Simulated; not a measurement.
Predict the output of the script below (Python API).

The script, `alcl2h3osi_bde.py`:
```python
"""X-H bond energies of AlCl2H3OSi without relaxation."""

import dft


def energy(molecule, charge=0, unpaired=0):
    calc = (
        molecule.calculation()
        .basis(gaussian="def2-SVPD")
        .functional("HF")
    )
    if charge:
        calc = calc.charge(charge)
    if unpaired:
        calc = calc.spin("collinear", total=unpaired)
    report = calc.run(threads=1).report
    if report["published_state_doubts"]:
        print("  doubts:", report["published_state_doubts"])
    return report["free_energy_ev"]

GEOMETRY = """
O    -1.37710    1.28210    1.43040
Al   -0.00010    0.25450    0.99610
Cl    1.63630    0.02060    2.41630
Si    0.15090   -0.83430   -1.09100
Cl    1.77400   -0.22360   -2.16060
H    -1.16940    2.23920    1.08360
H    -1.10540   -0.51500   -1.85360
H     0.18290   -2.28070   -0.87700
"""

def without(molecule, index):
    rest = dft.Crystal.molecule()
    for i, site in enumerate(molecule.cartesian_sites):
        if i != index:
            rest = rest.atom(site.symbol, site.position_ang)
    return rest


def main() -> None:
    molecule = dft.Crystal.molecule()
    for line in GEOMETRY.strip().splitlines():
        symbol, *xyz = line.split()
        molecule = molecule.atom(symbol, [float(v) for v in xyz])

    whole = energy(molecule, 0)
    hydrogen = energy(dft.Crystal.molecule().atom("H", (0, 0, 0)), 0, 1)
    print(f"E(molecule) = {whole:.5f} eV, E(H) = {hydrogen:.5f} eV")
    for index in [5, 7]:
        radical = energy(without(molecule, index), 0, 1)
        print(f"H{index}: homolysis {23.060548 * (radical + hydrogen - whole):.1f} kcal/mol")


if __name__ == "__main__":
    main()
```

```console
$ python alcl2h3osi_bde.py
E(molecule) = -41528.09787 eV, E(H) = -13.58606 eV
H5: homolysis 82.0 kcal/mol
H7: homolysis 70.6 kcal/mol
```

Notes:
- The settings weren't tested for convergence.
- The geometry is a force-field or estimated start, not a minimum of this method, and the basis set is short of its limit. All parts are taken at fixed geometry, without zero-point energy.
- Hartree-Fock leaves correlation out, so bond, atomisation and ionisation energies come out well too low.

Run times: 5 timed runs behind this took 0.01 to 82 s of wall time each (median 11 s), on one thread of Intel Xeon Platinum 8259CL (Skylake/Cascade Lake). The hosts were shared, so the times are rough. The program was a development build.
